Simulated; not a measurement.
# ZrIrAu3: from a guess to a relaxed structure, part 2 of 2

Aim: relax a trial structure of ZrIrAu3 and see where it ends.

DFT PBE, scalar-relativistic, plane waves, PAW.

## Step 4: Spin check on a coarse mesh

Input file input.yaml:

```yaml
crystal:
  lattice:
    - [5.0588515797, 0.0, 0.0]
    - [0.0, 5.0588515797, 0.0]
    - [0.0, 0.0, 5.0588515797]
  atoms:
    - { symbol: Zr, position: [0.5, 0.5, 0.5], spin: 1.0 }
    - { symbol: Ir, position: [0.0, 0.0, 0.0], spin: 1.0 }
    - { symbol: Au, position: [0.0, 0.5, 0.5] }
    - { symbol: Au, position: [0.5, 0.0, 0.5] }
    - { symbol: Au, position: [0.5, 0.5, 0.0] }
basis:
  ecutwfc: 420
kpoints:
  mp_grid: { grid: [4, 4, 4] }
hamiltonian:
  xc: pbe
scf:
  occupations: { method: gaussian, width: 0.1 }
  lower_state_search: "off"
output:
  forces: true
  stress: true
  eigenvalues: true
  populations: true
magnetization:
  spin_polarized: true
```

Run with:

```bash
> dft run input.yaml --threads 1 --pin off --max-ram 2048MiB --backend cpu --events-out ev --progress --plain --runs-dir out
```

Output (excerpt; [...] marks lines left out):

```text
[...]
SCF converged after 34 iterations
Magnetization: 2.2413 μB (44.1206 up, 41.8794 down)
Absolute magnetization: 2.3302 μB (∫|ρ↑−ρ↓|, with the PAW one-centre terms)
Spin contamination: 0.0747 ħ² per cell (⟨S²⟩ above its minimum at these occupations)
Per-site moments (μB) at R_I (Å): [(0.2738739941633351, 1.043388138313125), (1.589400718186211, 1.4755736560216361), (0.04928822794603899, 1.043388138313125), (0.0492882279460389, 1.043388138313125), (0.04928822794603892, 1.043388138313125)]
Free energy (F): -55559.302403 eV
[...]
E sigma→0 (E₀):  -55559.278646 eV
Entropy (-TS):   -0.047513 eV (-9.503 meV/atom)
Fermi energy:    11.719233 eV
[...]
--- Forces (eV/Å), atoms counted from 1 ---
  atom   1  Zr     0.00000000     0.00000000     0.00000000
  atom   2  Ir    -0.00000000     0.00000000     0.00000000
  atom   3  Au     0.00000000     0.00000000     0.00000000
  atom   4  Au    -0.00000000    -0.00000000    -0.00000000
  atom   5  Au     0.00000000     0.00000000     0.00000000
[...]
--- Stress (GPa, compression-positive) ---
        1.388440       0.000000       0.000000
        0.000000       1.388440       0.000000
        0.000000       0.000000       1.388440
  P = ⅓ Tr σ = 1.3884 GPa (13.884 kbar)
--- Band table (eV; the first three rows and the last of 20) ---
[...]
--- Löwdin populations: 5 sites ---
  site symbol       q [e]    m [muB]
     0     Zr     12.1126     0.5368
     1     Ir     16.9236     1.6362
     2     Au     18.8369     0.0394
     3     Au     18.8369     0.0394
     4     Au     18.8369     0.0394
  spilling = 0.005269 (of n_electrons = 86.000000)
```

Wall time 25 s (1 thread of Arm Neoverse V2, shared host); peak memory 0.46 GiB.

Site by site:

```csv
atom,moment in the atom's sphere (μB),Löwdin electrons
Zr1,0.27,12.11
Ir2,1.59,16.92
Au3,0.05,18.84
Au4,0.05,18.84
Au5,0.05,18.84
```

The Löwdin counts miss 0.45 of the 86 electrons, which the atomic orbitals do not span, so they are no charges.

The same cell is solved with trial moments on Ir and Zr. The largest site moment that stays is 1.59 μB and the cell's total 2.24 μB. The workflow keeps spin only above 0.25 μB on a site, so spin is kept from here on.

## Step 5: Final relaxation

The end of the coarse run is made exact in the group found at a tolerance of 0.06 Å and reduced to its primitive cell.

Input file input.yaml:

```yaml
crystal:
  lattice:
    - [5.0588515797, 0.0, 0.0]
    - [0.0, 5.0588515797, 0.0]
    - [0.0, 0.0, 5.0588515797]
  atoms:
    - { symbol: Zr, position: [0.5, 0.5, 0.5], spin: 0.3 }
    - { symbol: Ir, position: [0.0, 0.0, 0.0], spin: 1.75 }
    - { symbol: Au, position: [0.0, 0.5, 0.5] }
    - { symbol: Au, position: [0.5, 0.0, 0.5] }
    - { symbol: Au, position: [0.5, 0.5, 0.0] }
basis:
  ecutwfc: 420
kpoints:
  mp_grid: { grid: [8, 8, 8] }
hamiltonian:
  xc: pbe
scf:
  occupations: { method: gaussian, width: 0.1 }
output:
  forces: true
  stress: true
  eigenvalues: true
  populations: true
magnetization:
  spin_polarized: true
relax:
  adjacent_minimum: "off"
  f_tol: 0.01
  max_steps: 80
  cell: { stress_tol: 0.05 }
```

Run with:

```bash
> dft run input.yaml --threads 1 --pin off --max-ram 2048MiB --backend cpu --events-out ev --progress --plain --runs-dir out
```

Output (excerpt; [...] marks lines left out):

```text
Warning: RAYON_NUM_THREADS=1 ignored (pool sized by the plan → 1); use --threads N
[...]
[... 5 set-up lines as earlier in the session ...]
[...]
Crystal: 5 atoms, lattice volume = 129.466 Å³
Basis set: ecut = 420 eV, 2517 PW (Γ), exchange–correlation on 72×72×72 points (8 copies of the dense FFT grid, shifted against one another)
Bands: 53, of which v1, the nominal top of the filled ones, is band 43 counted from 1 (42 counted from 0)
[... 1 set-up line as earlier in the session ...]
Space group: Pm-3m (ITA 221), of the structure as read, at distance tolerance 5.1e-5 Å
[...]
--- Relaxed structure (2 steps of the walk, 2 accepted, 1 SCFs on fresh bases) ---
  F+E_penalty+E_count = -55559.36482188 eV   max|allowed force component| = 2.935e-29 eV/Å   (the final SCF, on the basis selected at the relaxed cell)
  cell:  # Å, volume = 132.0371 Å³
    - [5.092120616181076, 1.6049416203226965e-35, 4.49383653690355e-34]
    - [1.6049416203226965e-35, 5.092120616181076, 0.0]
    - [6.419766481290786e-35, 0.0, 5.092120616181076]
  atoms:
    - { symbol: Zr, position: [0.5, 0.5, 0.5] }
    - { symbol: Ir, position: [-3.872483377783869e-35, 1.0072819026698439e-35, 2.3794060692988442e-36] }
    - { symbol: Au, position: [5.6907461824064e-36, 0.5, 0.5] }
    - { symbol: Au, position: [0.5, -1.824211319795781e-36, 0.5] }
    - { symbol: Au, position: [0.5, 0.5, -2.379406069298841e-36] }
--- Löwdin populations: 5 sites ---
  site symbol       q [e]    m [muB]
     0     Zr     12.0965     0.2883
     1     Ir     16.8977     1.7306
     2     Au     18.8534     0.0405
     3     Au     18.8534     0.0405
     4     Au     18.8534     0.0405
  spilling = 0.005180 (of n_electrons = 86.000000)
```

Run time: 2.1 min. Hardware: 1 thread of Arm Neoverse V2, shared host; peak memory 0.66 GiB.

Relaxation path:

```csv
step,energy from step 1 (eV/cell),largest force component (eV/Å),pressure (GPa),volume (Å³)
1,0.0000,0.0000,1.02,129.47
2,-0.0073,0.0000,0.00,132.04
3,-0.0079,0.0000,-0.01,132.04
```

Step 1 is the start. Step 3 repeats the geometry before it on a plane-wave basis chosen anew for that cell, so its energy need not be comparable with the rows above.

|  | before | after | change |
| --- | --- | --- | --- |
| a (Å) | 5.059 | 5.092 | +0.7 % |
| b (Å) | 5.059 | 5.092 | +0.7 % |
| c (Å) | 5.059 | 5.092 | +0.7 % |
| volume (Å³/atom) | 25.89 | 26.41 | +2.0 % |
| shortest distance (Å) | 2.529 | 2.546 | +0.7 % |
| space group (0.01 Å) | Pm-3m | Pm-3m | same |

The run keeps the 48 symmetry operations of the start, so it could not have lowered the symmetry.

Per atom:

```csv
atom,moment in the atom's sphere (μB),Löwdin electrons
Zr1,0.15,12.10
Ir2,1.69,16.90
Au3,0.04,18.85
Au4,0.04,18.85
Au5,0.04,18.85
```

The Löwdin counts miss 0.45 of the 86 electrons, which the atomic orbitals do not span, so they are no charges.

## Step 6: A further run, with the input changed

Input file input.yaml:

```yaml
crystal:
  lattice:
    - [5.0921206162, 0.0, 0.0]
    - [0.0, 5.0921206162, 0.0]
    - [0.0, 0.0, 5.0921206162]
  atoms:
    - { symbol: Zr, position: [0.5, 0.5, 0.5], spin: 0.3 }
    - { symbol: Ir, position: [0.0, 0.0, 0.0], spin: 1.75 }
    - { symbol: Au, position: [0.0, 0.5, 0.5] }
    - { symbol: Au, position: [0.5, 0.0, 0.5] }
    - { symbol: Au, position: [0.5, 0.5, 0.0] }
basis:
  ecutwfc: 420
kpoints:
  mp_grid: { grid: [8, 8, 8] }
hamiltonian:
  xc: pbe
scf:
  occupations: { method: fermi_dirac, width: 0.3 }
  n_extra_bands: 0
  max_iter: 80
output:
  forces: true
  eigenvalues: true
  stress: true
magnetization:
  spin_polarized: true
```

Run with:

```bash
> dft run input.yaml --threads 1 --pin off --max-ram 2048MiB --backend cpu --events-out ev --progress --plain --runs-dir out
```

Output:

```text
Error: inconsistent input (scf.n_extra_bands): n_bands = 43 cannot host the net starting moment |Σ_I m_I| = 2.0500 μB: with N_el = 86 the majority spin channel must hold (N_el + |M|)/2 = 44.0250 electrons at no more than one per band — at least 45 bands (43 bands cap the reachable moment at 2·n_bands − N_el = 0.0000 μB); raise scf.n_extra_bands until at least 45 bands are solved (omitted, it auto-derives to 57)
```

Wall time 0.08 s (1 thread of Arm Neoverse V2, shared host); peak memory 0.078 GiB.

## Step 7: Diagnosis

The program refused the input before any cycle. It says: «inconsistent input (scf.n_extra_bands): n_bands = 43 cannot host the net starting moment |Σ_I m_I| = 2.0500 μB: with N_el = 86 the majority spin channel must hold (N_el + |M|)/2 = 44.0250 electrons at no more than one per band ...»

Look at the input: scf.n_extra_bands is 0. Too few bands are solved: occupations with a smearing or a moment need empty bands above the filled ones.

What to do: delete scf.n_extra_bands (the default then holds).

## Step 8: Summary of results

What follows sums up all 2 parts. Changes of volume or cell count from the first structure of part 1.

| quantity | value |
| --- | --- |
| symmetry at the end (tolerance 0.05 Å) | space group Pm-3m (No. 221) |
| conventional cell | a = 5.092 Å, b = 5.092 Å, c = 5.092 Å, α = 90.00°, β = 90.00°, γ = 90.00° |
| volume | 26.41 Å³/atom |
| energy over the elements | +1.56 eV/atom |
| gap on the mesh | none (metal) |
| total moment | 2.09 μB/cell |

**Reading.** The space group Pm-3m (No. 221) is kept, and the volume per atom grows by 47.7 % from the first guess. The formation energy is positive, so the separate elements lie lower. No finished test with a distortion of lower symmetry is shown, so the end may be a saddle point. Spin-orbit coupling is left out for Au, Ir. Other magnetic orders were not searched.
